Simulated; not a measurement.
# ZrO2: single points about a listed cell

How do energy, forces, pressure and gap of ZrO2 change under moves of single atoms, distortions along a subgroup's directions, swapped elements? Each case is one self-consistent run.

Method: DFT PBEsol, scalar-relativistic, plane waves, PAW.

## 1. Starting point

It takes space group Fm-3m (No. 225, cubic). Conventional cell: a = 5.070 Å, b = 5.070 Å, c = 5.070 Å, α = 90.00°, β = 90.00°, γ = 90.00°. Around Zr (site symmetry m-3m) lie 8 O at 2.20 Å. Around O (site symmetry -43m) lie 4 Zr at 2.20 Å.

As a file:

```
Zr O
1.0
     0.00000    2.53500    2.53500
     2.53500    0.00000    2.53500
     2.53500    2.53500    0.00000
Zr O
1 2
Direct
  0.00000 0.00000 0.00000
  0.25000 0.25000 0.25000
  0.75000 0.75000 0.75000
```

The structure comes from the Crystallography Open Database.

## 2. Substitution of an element: Zr → Ag, probe on a coarse mesh

Against the listed cell: Ag takes all sites of Zr, and lengths are scaled by 0.941 as a first guess of the size; strain xx, yy, zz, yz, xz, xy = +0.6, +0.6, +0.6, +0.0, +0.0, +0.0 %.

input.yaml

```yaml
crystal:
  lattice:
    - [0.0, 2.3994931026, 2.3994931026]
    - [2.3994931026, 0.0, 2.3994931026]
    - [2.3994931026, 2.3994931026, 0.0]
  atoms:
    - { symbol: Ag, position: [0.0, 0.0, 0.0] }
    - { symbol: O, position: [0.25, 0.25, 0.25] }
    - { symbol: O, position: [0.75, 0.75, 0.75] }
basis:
  ecutwfc: 420
kpoints:
  mp_grid: { grid: [6, 6, 6] }
hamiltonian:
  xc: pbesol
scf:
  occupations: { method: gaussian, width: 0.1 }
output:
  forces: true
  stress: true
  eigenvalues: true
```

## 3. One element swapped: Zr → Ag

Edit input.yaml of step 2 so:

```diff
@@ -12,3 +12,3 @@
 kpoints:
-  mp_grid: { grid: [6, 6, 6] }
+  mp_grid: { grid: [16, 16, 16] }
 hamiltonian:
```

## 4. A single atom displaced

input.yaml

```yaml
crystal:
  lattice:
    - [0.0, 2.535, 2.535]
    - [2.535, 0.0, 2.535]
    - [2.535, 2.535, 0.0]
  atoms:
    - { symbol: Zr, position: [0.0, 0.0, 0.0] }
    - { symbol: O, position: [0.2677514793, 0.2677514793, 0.2322485207] }
    - { symbol: O, position: [0.75, 0.75, 0.75] }
basis:
  ecutwfc: 420
kpoints:
  mp_grid: { grid: [8, 8, 8] }
hamiltonian:
  xc: pbesol
scf:
  occupations: { method: gaussian, width: 0.02 }
output:
  forces: true
  stress: true
  eigenvalues: true
```

## 5. Strain and moves within a subgroup

input.yaml

```yaml
crystal:
  lattice:
    - [0.0, 2.4781653, 2.4781653]
    - [2.4401403, 0.0, 2.4781653]
    - [2.4401403, 2.4781653, 0.0]
  atoms:
    - { symbol: Zr, position: [0.0, 0.0, 0.0] }
    - { symbol: O, position: [0.25, 0.25, 0.25] }
    - { symbol: O, position: [0.75, 0.75, 0.75] }
basis:
  ecutwfc: 420
kpoints:
  mp_grid: { grid: [8, 8, 8] }
hamiltonian:
  xc: pbesol
scf:
  occupations: { method: gaussian, width: 0.02 }
output:
  forces: true
  stress: true
  eigenvalues: true
  populations: true
```

## 6. Substitution of an element: Zr → Rh, probe on a coarse mesh

input.yaml

```yaml
crystal:
  lattice:
    - [0.0, 2.3943661931, 2.3943661931]
    - [2.3943661931, 0.0, 2.3943661931]
    - [2.3943661931, 2.3943661931, 0.0]
  atoms:
    - { symbol: Rh, position: [0.0, 0.0, 0.0], spin: 1.0 }
    - { symbol: O, position: [0.25, 0.25, 0.25] }
    - { symbol: O, position: [0.75, 0.75, 0.75] }
basis:
  ecutwfc: 420
kpoints:
  mp_grid: { grid: [6, 6, 6] }
hamiltonian:
  xc: pbesol
scf:
  occupations: { method: gaussian, width: 0.1 }
  lower_state_search: "off"
output:
  forces: true
  stress: true
  eigenvalues: true
  populations: true
magnetization:
  spin_polarized: true
```

## 7. Substitution of an element: Zr → Rh

input.yaml

```yaml
crystal:
  lattice:
    - [0.0, 2.3943661931, 2.3943661931]
    - [2.3943661931, 0.0, 2.3943661931]
    - [2.3943661931, 2.3943661931, 0.0]
  atoms:
    - { symbol: Rh, position: [0.0, 0.0, 0.0] }
    - { symbol: O, position: [0.25, 0.25, 0.25] }
    - { symbol: O, position: [0.75, 0.75, 0.75] }
basis:
  ecutwfc: 420
kpoints:
  mp_grid: { grid: [16, 16, 16] }
hamiltonian:
  xc: pbesol
scf:
  occupations: { method: gaussian, width: 0.1 }
output:
  forces: true
  stress: true
  eigenvalues: true
```

Before running it: what results should come out? Wanted: for each run, case; energy; pressure; largest force.

**Answer**, as computed:

| step | case | energy (meV/atom) | pressure (GPa) | largest force (eV/Å) | gap on the mesh (eV) |
| --- | --- | --- | --- | --- | --- |
| 3 | one element swapped: Zr → Ag | n/a | 44.0 | 0.00 | 0.00 |
| 4 | a single atom displaced | +0.0 | -0.2 | 0.96 | 3.31 |
| 5 | strain and moves within a subgroup | +46.3 | 24.1 | 0.00 | 3.32 |
| 7 | substitution of an element: Zr → Rh | n/a | 11.1 | 0.00 | 0.00 |

Energies are counted from step 4, with the smearing taken to zero. Other atoms or functionals have another zero of energy (n/a). A gap of 0.00 means a metal on the mesh.

What this shows: Among the distorted cells of the listed formula and level the largest force, 0.96 eV/Å, acts on O2 in step 4. The gap stays near 3.32 eV. After the swap in step 3 the pressure is 44.0 GPa, so the guessed size was too small. Metallic runs without spin could have a lower magnetic solution.

Time and hardware: 6 timed runs behind this (PBEsol single point; inputs of 3 atoms) took 0.72 to 3.1 s of wall time each (median 2.2 s), on one thread (processor not recorded). The program was a development build.
